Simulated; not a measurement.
**Hg2Sb: one candidate structure**

Where does Hg2Sb go from the start given, ThSi2 type (I4_1/amd, No. 141)?

Program: an electronic-structure code. Level of theory: DFT PBE, scalar-relativistic, plane waves, PAW. These are calculated values, not measurements.

## Step 1: The structure to begin with

Symmetry: I4_1/amd, No. 141, tetragonal system. Conventional cell: a = 4.495 Å, b = 4.495 Å, c = 15.629 Å, α = 90.00°, β = 90.00°, γ = 90.00°. Hg (site symmetry 2mm) is surrounded by 3 Hg at 2.59 to 2.61 Å. Sb (site symmetry -4m2) has 12 Hg at 3.44 Å as nearest neighbours.

Structure file:

```
CELL_PARAMETERS angstrom
-2.24749 2.24749 7.81448
2.24749 -2.24749 7.81448
2.24749 2.24749 -7.81448
ATOMIC_POSITIONS crystal
Hg 0.41650 0.41650 0.00000
Hg 0.16650 0.66650 0.50000
Hg 0.33350 0.83350 0.50000
Hg 0.58350 0.58350 0.00000
Sb 0.00000 0.00000 0.00000
Sb 0.75000 0.25000 0.50000
```

## Step 2: Quick check of gap, pressure and forces

The input, input.yaml:

```yaml
crystal:
  lattice:
    - [-2.247492394, 2.247492394, 7.8144754931]
    - [2.247492394, -2.247492394, 7.8144754931]
    - [2.247492394, 2.247492394, -7.8144754931]
  atoms:
    - { symbol: Hg, position: [0.4165, 0.4165, 0.0] }
    - { symbol: Hg, position: [0.1665, 0.6665, 0.5] }
    - { symbol: Hg, position: [0.3335, 0.8335, 0.5] }
    - { symbol: Hg, position: [0.5835, 0.5835, 0.0] }
    - { symbol: Sb, position: [0.0, 0.0, 0.0] }
    - { symbol: Sb, position: [0.75, 0.25, 0.5] }
basis:
  ecutwfc: 420
kpoints:
  mp_grid: { grid: [6, 6, 6] }
hamiltonian:
  xc: pbe
scf:
  occupations: { method: gaussian, width: 0.1 }
  lower_state_search: "off"
output:
  forces: true
  stress: true
  eigenvalues: true
```

Started as:

```console
dft run input.yaml --threads 1 --pin off --max-ram 2560MiB --backend cpu --events-out ev --progress --plain --runs-dir out
```

Log (excerpt; [...] marks lines left out):

```text
[...]
SCF converged after 8 iterations
Free energy (F): -68219.639834 eV
[...]
E sigma→0 (E₀):  -68219.632917 eV
Entropy (-TS):   -0.013834 eV (-2.306 meV/atom)
Fermi energy:    12.700323 eV
[...]
--- Forces (eV/Å), atoms counted from 1 ---
  atom   1  Hg     0.00000000    -0.00000000     0.12640418
  atom   2  Hg    -0.00000000    -0.00000000     0.12640418
  atom   3  Hg     0.00000000     0.00000000    -0.12640418
  atom   4  Hg     0.00000000    -0.00000000    -0.12640418
  atom   5  Sb     0.00000000    -0.00000000     0.00000000
  atom   6  Sb     0.00000000     0.00000000     0.00000000
[...]
--- Stress (GPa, compression-positive) ---
        4.839925       0.000000       0.000000
        0.000000       4.839925       0.000000
        0.000000       0.000000      12.145473
  P = ⅓ Tr σ = 7.2751 GPa (72.751 kbar)
--- Band table (eV; the first three rows and the last of 30) ---
[...]
```

Wall time 8.2 s (1 thread of Intel Xeon 6975P-C (Granite Rapids), shared host); peak memory 0.57 GiB.

Read-out: pressure 7.3 GPa, largest force 0.13 eV/Å, gap on this mesh none (metal). With stress or forces this large, a rough relaxation on a coarse mesh goes ahead of the careful one.

## Step 3: Rough relaxation on the coarse mesh

input.yaml: that of step 2 with these lines changed.

```diff
@@ -25 +25,6 @@
   eigenvalues: true
+relax:
+  adjacent_minimum: "off"
+  f_tol: 0.04
+  max_steps: 70
+  cell: { stress_tol: 0.4 }
```

Started as:

```console
dft run input.yaml --threads 1 --pin off --max-ram 2560MiB --backend cpu --events-out ev --progress --plain --runs-dir out
```

Log:

```text
Warning: RAYON_NUM_THREADS=1 ignored (pool sized by the plan → 1); use --threads N
basis.fft_grid_basis auto: the FFT boxes are laid along the combinations [[1, 0, 1], [0, 1, 1], [0, 0, 1]] of the cell's own vectors, 4.495, 4.495 and 8.436 Å long. The dense box has 32×32×60 points. Along the cell's own vectors, as sized, it would have 60×60×60, 3.52 times as many. Of the 16 symmetry operations that the crystal satisfies within crystal.symmetry.tolerance (time reversal apart; of a slab, those that keep its plane) the dense box along the cell's own vectors carries 16, and the one as laid loses 12 of those. basis.fft_grid_basis: typed keeps the cell's own vectors: state it where this run's energies or levels are differenced outside the engine with another run's, or held beside a run that keeps those vectors.
Engine: dft, x86_64-unknown-linux-gnu
Pseudopotentials: kind: paw
Pseudopotential: Hg, paw, valence charge 20, recommended cutoff 420 eV (normal), Hg.paw
Pseudopotential: Sb, paw, valence charge 15, recommended cutoff 420 eV (normal), Sb.paw
Functional definition: PBE
  parameter kappa = 0.804
  parameter beta = 0.06672455060314922
  exchange = pbe_x(kappa = kappa, mu = beta*pi^2/3)
  correlation = pbe_c(beta = beta)
Crystal: 6 atoms, lattice volume = 157.891 Å³
Basis set: ecut = 420 eV, 3107 PW (Γ), FFT grids on a1+a3, a2+a3, a3, exchange–correlation on 64×64×120 points (8 copies of the dense FFT grid, shifted against one another)
Bands: 66, of which v1, the nominal top of the filled ones, is band 55 counted from 1 (54 counted from 0)
Symmetry: 16 space group operations
Space group: I41/amd (ITA 141), of the structure as read, at distance tolerance 5.4e-5 Å
k-points: 30 of 216
Non-local potential: Hg, projectors of the file, l = 0: 3, l = 1: 2, l = 2: 2, l = 3: 1
Non-local potential: Sb, projectors of the file, l = 0: 2, l = 1: 2, l = 2: 2, l = 3: 2
PAW form: soft (Blöchl's): semilocal exchange-correlation on the pseudo side does not see the compensation charge
PAW one-centre angular grid: Hg, 590 points (default); XC on 64 Gauss nodes
PAW one-centre angular grid: Sb, 590 points (default); XC on 64 Gauss nodes
Initial density: superposition of atomic densities (neutral atoms: chi_scale 0, normalization atom), corrected by the library's trained network
Initial wavefunctions: pseudopotential atomic-orbital guess
Functional: x = pbe(κ = 0.804, μ = 0.2195149727645171), c = pbe(β = 0.06672455060314922)
SCF iter   1: F=—  HF=-68219.637191 eV  |F-HF|=—  |Δ(HF+E_count)|=         —  Δρ=1.41e-3  dr2=4.34e-3  ethr=1.77e-3  ⟨swp⟩=6.6  Hψ=7543  notcnv=0  defer=27
preconditioner: auto → Kerker (q_TF=auto, 2.569 Å⁻¹)  [metal: Δε(μ)=0.024 eV  Ē_g=10.305 eV  σ=0.100 eV  W_gap=0.13  n_scr=50 (ndim 8)  ℏωp=22.5 eV  f_vac=0.000  D(μ)=2.74/eV (n_scr^D=12)]
SCF iter   2: F=—  HF=-68219.639935 eV  |F-HF|=—  |Δ(HF+E_count)|=   2.74e-3  Δρ=1.08e-3  dr2=3.63e-3  ethr=3.95e-6  ⟨swp⟩=2.9  Hψ=3283  notcnv=0  defer=34
SCF iter   3: F=—  HF=-68219.639779 eV  |F-HF|=—  |Δ(HF+E_count)|=   1.55e-4  Δρ=3.58e-4  dr2=4.07e-4  ethr=3.30e-6  ⟨swp⟩=2.0  Hψ=2050  notcnv=0  defer=34
SCF iter   4: F=—  HF=-68219.639819 eV  |F-HF|=—  |Δ(HF+E_count)|=   3.96e-5  Δρ=1.04e-4  dr2=2.25e-5  ethr=3.70e-7  ⟨swp⟩=2.1  Hψ=2760  notcnv=0  defer=34
SCF iter   5: F=—  HF=-68219.639834 eV  |F-HF|=—  |Δ(HF+E_count)|=   1.47e-5  Δρ=4.50e-5  dr2=6.12e-6  ethr=2.05e-8  ⟨swp⟩=2.9  Hψ=3028  notcnv=0  defer=34
SCF iter   6: F=—  HF=-68219.639834 eV  |F-HF|=—  |Δ(HF+E_count)|=   5.67e-7  Δρ=1.90e-5  dr2=9.87e-7  ethr=5.57e-9  ⟨swp⟩=2.1  Hψ=3038  notcnv=0  defer=34
SCF iter   7: F=—  HF=-68219.639834 eV  |F-HF|=—  |Δ(HF+E_count)|=   3.97e-8  Δρ=7.21e-6  dr2=1.85e-7  ethr=8.98e-10  ⟨swp⟩=2.0  Hψ=2753  notcnv=0  defer=34
SCF iter   8: F=-68219.639834 eV  HF=-68219.639834 eV  |F-HF|=3.80e-9  |Δ(HF+E_count)|=   3.65e-8  Δρ=2.05e-6  dr2=9.99e-9  ethr=9.09e-11  ⟨swp⟩=10.1  Hψ=8040  notcnv=0
SCF 1 converged in 8 iterations: F = -68219.639834 eV  dr2 = 9.99e-9
relax step   1: F+E_penalty+E_count = -68219.63983423 eV  Δ(F+E_penalty+E_count) = +0.000e0 eV  max|allowed force component| = 1.264e-1 eV/Å  Δτ_max = 0.0000 Å  P = +7.275 GPa  Ω = 157.891 Å³  (8 SCF iters, dr2 threshold 1.00e-7 eV, accepted)
[... from here on, the SCF cycles and remarks between the steps are left out ...]
relax step   2: F+E_penalty+E_count = -68220.11233269 eV  Δ(F+E_penalty+E_count) = -4.725e-1 eV  max|allowed force component| = 2.453e-1 eV/Å  Δτ_max = 0.0156 Å  P = +1.573 GPa  Ω = 170.585 Å³  energy of the carried Pulay correction = -3.727e-3 eV  (6 SCF iters, dr2 threshold 6.00e-7 eV, accepted)
relax step   3: F+E_penalty+E_count = -68220.34924325 eV  Δ(F+E_penalty+E_count) = -2.369e-1 eV  max|allowed force component| = 1.903e-1 eV/Å  Δτ_max = 0.0383 Å  P = -0.444 GPa  Ω = 174.693 Å³  energy of the carried Pulay correction = -4.872e-3 eV  (6 SCF iters, dr2 threshold 6.00e-7 eV, accepted)
relax step   4: F+E_penalty+E_count = -68220.65120053 eV  Δ(F+E_penalty+E_count) = -3.020e-1 eV  max|allowed force component| = 7.317e-3 eV/Å  Δτ_max = 0.0471 Å  P = -1.103 GPa  Ω = 173.090 Å³  energy of the carried Pulay correction = -4.429e-3 eV  (6 SCF iters, dr2 threshold 6.00e-7 eV, accepted)
relax step   5: F+E_penalty+E_count = -68220.93753861 eV  Δ(F+E_penalty+E_count) = -2.863e-1 eV  max|allowed force component| = 2.224e-1 eV/Å  Δτ_max = 0.0390 Å  P = -1.432 GPa  Ω = 169.697 Å³  energy of the carried Pulay correction = -3.475e-3 eV  (6 SCF iters, dr2 threshold 6.00e-7 eV, accepted)
relax step   6: F+E_penalty+E_count = -68221.08333241 eV  Δ(F+E_penalty+E_count) = -1.458e-1 eV  max|allowed force component| = 3.491e-1 eV/Å  Δτ_max = 0.0251 Å  P = -0.547 GPa  Ω = 160.820 Å³  energy of the carried Pulay correction = -8.862e-4 eV  (6 SCF iters, dr2 threshold 6.00e-7 eV, accepted)
relax step   7: F+E_penalty+E_count = -68221.10222143 eV  Δ(F+E_penalty+E_count) = -1.889e-2 eV  max|allowed force component| = 8.419e-3 eV/Å  Δτ_max = 0.0251 Å  P = +0.998 GPa  Ω = 157.812 Å³  energy of the carried Pulay correction = +2.387e-5 eV  (5 SCF iters, dr2 threshold 6.00e-7 eV, accepted)
relax step   8: F+E_penalty+E_count = -68221.10905627 eV  Δ(F+E_penalty+E_count) = -6.835e-3 eV  max|allowed force component| = 1.628e-2 eV/Å  Δτ_max = 0.0022 Å  P = -0.033 GPa  Ω = 160.184 Å³  energy of the carried Pulay correction = -6.952e-4 eV  (4 SCF iters, dr2 threshold 6.00e-7 eV, accepted)
relax step   9: F+E_penalty+E_count = -68221.24522609 eV  Δ(F+E_penalty+E_count) = -1.362e-1 eV  max|allowed force component| = 3.422e-2 eV/Å  Δτ_max = 0.0000 Å  P = +1.391 GPa  Ω = 160.184 Å³  stress off target by 4.07e0 GPa  SCF on the basis re-selected at this cell (its energy is not comparable with the rows above)  (6 SCF iters)
relax step  10: F+E_penalty+E_count = -68221.33548537 eV  Δ(F+E_penalty+E_count) = -9.026e-2 eV  max|allowed force component| = 4.427e-2 eV/Å  Δτ_max = 0.0053 Å  P = +1.178 GPa  Ω = 160.602 Å³  energy of the carried Pulay correction = -1.249e-4 eV  (6 SCF iters, dr2 threshold 6.00e-7 eV, accepted)
relax step  11: F+E_penalty+E_count = -68221.41806632 eV  Δ(F+E_penalty+E_count) = -8.258e-2 eV  max|allowed force component| = 4.158e-2 eV/Å  Δτ_max = 0.0008 Å  P = +0.474 GPa  Ω = 163.346 Å³  energy of the carried Pulay correction = -9.222e-4 eV  (6 SCF iters, dr2 threshold 6.00e-7 eV, accepted)
relax step  12: F+E_penalty+E_count = -68221.48011221 eV  Δ(F+E_penalty+E_count) = -6.205e-2 eV  max|allowed force component| = 6.583e-2 eV/Å  Δτ_max = 0.0015 Å  P = +0.219 GPa  Ω = 164.440 Å³  energy of the carried Pulay correction = -1.251e-3 eV  (6 SCF iters, dr2 threshold 6.00e-7 eV, accepted)
relax step  13: F+E_penalty+E_count = -68221.50949824 eV  Δ(F+E_penalty+E_count) = -2.939e-2 eV  max|allowed force component| = 6.165e-2 eV/Å  Δτ_max = 0.0081 Å  P = +0.049 GPa  Ω = 164.776 Å³  energy of the carried Pulay correction = -1.358e-3 eV  (6 SCF iters, dr2 threshold 6.00e-7 eV, accepted)
relax step  14: F+E_penalty+E_count = -68221.51082998 eV  Δ(F+E_penalty+E_count) = -1.332e-3 eV  max|allowed force component| = 1.918e-2 eV/Å  Δτ_max = 0.0093 Å  P = +0.097 GPa  Ω = 164.465 Å³  energy of the carried Pulay correction = -1.267e-3 eV  (4 SCF iters, dr2 threshold 2.38e-7 eV, accepted)
relax step  15: F+E_penalty+E_count = -68221.52473109 eV  Δ(F+E_penalty+E_count) = -1.390e-2 eV  max|allowed force component| = 2.168e-2 eV/Å  Δτ_max = 0.0000 Å  P = +0.298 GPa  Ω = 164.465 Å³  stress off target by 7.64e-1 GPa  SCF on the basis re-selected at this cell (its energy is not comparable with the rows above)  (6 SCF iters)
relax step  16: F+E_penalty+E_count = -68221.53301409 eV  Δ(F+E_penalty+E_count) = -8.283e-3 eV  max|allowed force component| = 2.508e-3 eV/Å  Δτ_max = 0.0001 Å  P = +0.102 GPa  Ω = 165.284 Å³  energy of the carried Pulay correction = -2.097e-4 eV  (5 SCF iters, dr2 threshold 6.00e-7 eV, accepted)
relax step  17: F+E_penalty+E_count = -68221.54884533 eV  Δ(F+E_penalty+E_count) = -1.583e-2 eV  max|allowed force component| = 1.073e-3 eV/Å  Δτ_max = 0.0055 Å  P = -0.127 GPa  Ω = 166.124 Å³  energy of the carried Pulay correction = -4.102e-4 eV  (5 SCF iters, dr2 threshold 5.03e-7 eV, accepted)
relax step  18: F+E_penalty+E_count = -68221.55711560 eV  Δ(F+E_penalty+E_count) = -8.270e-3 eV  max|allowed force component| = 3.208e-2 eV/Å  Δτ_max = 0.0072 Å  P = -0.053 GPa  Ω = 165.600 Å³  energy of the carried Pulay correction = -2.399e-4 eV  (7 SCF iters, accepted)
relax step  19: F+E_penalty+E_count = -68221.55744491 eV  Δ(F+E_penalty+E_count) = -3.293e-4 eV  max|allowed force component| = 3.207e-2 eV/Å  Δτ_max = 0.0000 Å  P = -0.046 GPa  Ω = 165.600 Å³  stress off target by 1.12e-1 GPa  SCF on the basis re-selected at this cell (its energy is not comparable with the rows above)  (5 SCF iters)
basis re-selected at this cell: Δ(F+E_penalty+E_count) = -3.293e-4 eV, ΔP = +0.007 GPa vs the last step (what re-selecting the basis moved, of the pressure what is left beyond the Pulay correction that the steps carried, after the strain that the cell walked since its last selection, with what the two solves' SCF thresholds leave and, on support functions, any second-order correction that the steps lacked; it is no measure of the basis error at this ecutwfc). The dense FFT grid was sized anew with the basis: this SCF ran on 25×25×90 points, the steps before it on 27×27×80, so part of this shift can come from that change (see relax.cell in the input reference). This SCF's stress stands 1.12e-1 GPa from its target on what of the cell is left free (relax.cell.stress_tol is 4.00e-1 GPa) and its largest allowed force component is 3.21e-2 eV/Å (relax.f_tol is 4.00e-2 eV/Å): within both
SCF converged after 5 iterations
Free energy (F): -68221.557445 eV
Harris-Foulkes:  -68221.557445 eV  (|F-HF|=2.08e-9)
Internal energy: -68221.543790 eV  (E = F + TS)
E sigma→0 (E₀):  -68221.550617 eV
Entropy (-TS):   -0.013655 eV (-2.276 meV/atom)
Fermi energy:    11.617352 eV
--- Per-component energies (eV) ---
  E_band       = -2072.629988
  E_kinetic    = 2827.165268
  E_local      = -14366.558047  (includes V_loc(G=0)·N_el)
  E_nonlocal   = 1011.058813
  E_hartree    = 6225.062091
  E_xc         = -1158.134205
  E_vxc        = -1240.853112  (∫ρ·V_xc dr)
  E_paw        = -48926.967076  (= ΣΔE_a)
  E_vpaw       = -2753.566934  (= ΣTr[D̂ρ^β])
  E_aug_tail   = 0.003684  (compensation charges beyond the density's cutoff)
  E_ewald      = -13833.174318
  E_smearing   = -0.013655  (= −TS)
  E_closure    = 0.000000  (closes the sum)
  Σ components = -68221.557445   (vs F -68221.557445, Δ=0.00e0)
--- Forces (eV/Å), atoms counted from 1 ---
  atom   1  Hg     0.00000000    -0.00000000    -0.03206823
  atom   2  Hg     0.00000000    -0.00000000    -0.03206823
  atom   3  Hg    -0.00000000     0.00000000     0.03206823
  atom   4  Hg     0.00000000    -0.00000000     0.03206823
  atom   5  Sb     0.00000000    -0.00000000     0.00000000
  atom   6  Sb     0.00000000     0.00000000     0.00000000
  max |Σ_I F_I| component: 3.58e-18 eV/Å
--- Stress (GPa, compression-positive) ---
       -0.012592       0.000000       0.000000
        0.000000      -0.012592      -0.000000
        0.000000      -0.000000      -0.112160
  P = ⅓ Tr σ = -0.0458 GPa (-0.458 kbar)
--- Band table (eV; the first three rows and the last of 30) ---
  k-point 0: bands = ["-103.0197", "-103.0197", "-103.0184", "-103.0184", "-51.4867", "-51.4852", "-51.4758", "-51.4758", "-51.4593", "-51.4593", "-51.4582", "-51.4566", "-51.4463", "-51.4463", "-51.4426", "-51.4426", "-17.4778", "-17.4778", "-17.4571", "-17.4571", "-17.4488", "-17.4488", "-17.4462", "-17.4462", "-17.4462", "-17.4462", "0.8450", "1.0502", "4.3652", "4.4012", "4.4395", "4.4851", "4.4851", "4.5127", "4.6707", "4.9318", "4.9318", "4.9363", "5.0375", "5.1735", "5.1759", "5.1843", "5.3645", "5.3645", "5.4090", "5.4181", "5.5415", "5.6734", "5.6734", "6.9368", "7.5880", "11.2837", "12.0107", "12.5804", "12.5804", "12.6271", "12.6271", "14.5977", "15.8495", "17.4701", "17.6184", "17.6335", "17.8291", "17.8291", "17.8703", "17.8703"]
[... 3 lines left out ...]
--- Relaxed structure (16 steps of the walk, 16 accepted, 3 SCFs on fresh bases) ---
  F+E_penalty+E_count = -68221.55744491 eV   max|allowed force component| = 3.207e-2 eV/Å   (the final SCF, on the basis selected at the relaxed cell)
  cell:  # Å, volume = 165.5996 Å³
    - [-1.858929749401117, 1.858929749401117, 11.98045380311356]
    - [1.858929749401117, -1.858929749401117, 11.98045380311356]
    - [1.858929749401117, 1.858929749401117, -11.98045380311356]
  atoms:
    - { symbol: Hg, position: [0.42397905672515207, 0.42397905672515207, 2.36566106206782e-34] }
    - { symbol: Hg, position: [0.17397905672515213, 0.673979056725152, 0.5] }
    - { symbol: Hg, position: [0.326020943274848, 0.826020943274848, 0.5] }
    - { symbol: Hg, position: [0.576020943274848, 0.576020943274848, -4.716211186458104e-34] }
    - { symbol: Sb, position: [-1.364304152234891e-19, -1.36430415223489e-19, 7.788188557778232e-35] }
    - { symbol: Sb, position: [0.75, 0.25, 0.5] }
```

Wall time 2.7 min (1 thread of Intel Xeon 6975P-C (Granite Rapids), shared host); peak memory 0.61 GiB.

The steps of the relaxation:

| step | E - E(step 1) (eV/cell) | largest force component (eV/Å) | pressure (GPa) | volume (Å³) |
| --- | --- | --- | --- | --- |
| 1 | 0.0000 | 0.1264 | 7.28 | 157.89 |
| 2 | -0.4725 | 0.2453 | 1.57 | 170.58 |
| 3 | -0.7094 | 0.1903 | -0.44 | 174.69 |
| 4 | -1.0114 | 0.0073 | -1.10 | 173.09 |
| 5 | -1.2977 | 0.2224 | -1.43 | 169.70 |
| 6 | -1.4435 | 0.3491 | -0.55 | 160.82 |
| 7 | -1.4624 | 0.0084 | 1.00 | 157.81 |
| 8 | -1.4692 | 0.0163 | -0.03 | 160.18 |
| 9 | -1.6054 | 0.0342 | 1.39 | 160.18 |
| 10 | -1.6957 | 0.0443 | 1.18 | 160.60 |
| 11 | -1.7782 | 0.0416 | 0.47 | 163.35 |
| 12 | -1.8403 | 0.0658 | 0.22 | 164.44 |
| 13 | -1.8697 | 0.0617 | 0.05 | 164.78 |
| 14 | -1.8710 | 0.0192 | 0.10 | 164.46 |
| 15 | -1.8849 | 0.0217 | 0.30 | 164.46 |
| 16 | -1.8932 | 0.0025 | 0.10 | 165.28 |
| 17 | -1.9090 | 0.0011 | -0.13 | 166.12 |
| 18 | -1.9173 | 0.0321 | -0.05 | 165.60 |
| 19 | -1.9176 | 0.0321 | -0.05 | 165.60 |

Step 1 is the start. Steps 9, 15, 19 each repeat the geometry before them on a plane-wave basis chosen anew, so the energy can jump there without any move.

Lengths and angles in the start's conventional setting:

|  | before | after | change |
| --- | --- | --- | --- |
| a (Å) | 4.495 | 3.718 | -17.3 % |
| b (Å) | 4.495 | 3.718 | -17.3 % |
| c (Å) | 15.629 | 23.961 | +53.3 % |
| volume (Å³/atom) | 26.32 | 27.60 | +4.9 % |
| shortest distance (Å) | 2.595 | 2.994 | +15.4 % |
| space group (0.01 Å) | I4_1/amd | I4_1/amd | same |

The run keeps the 16 symmetry operations of the start, so it could not have lowered the symmetry.

[end of part 1 of 3]
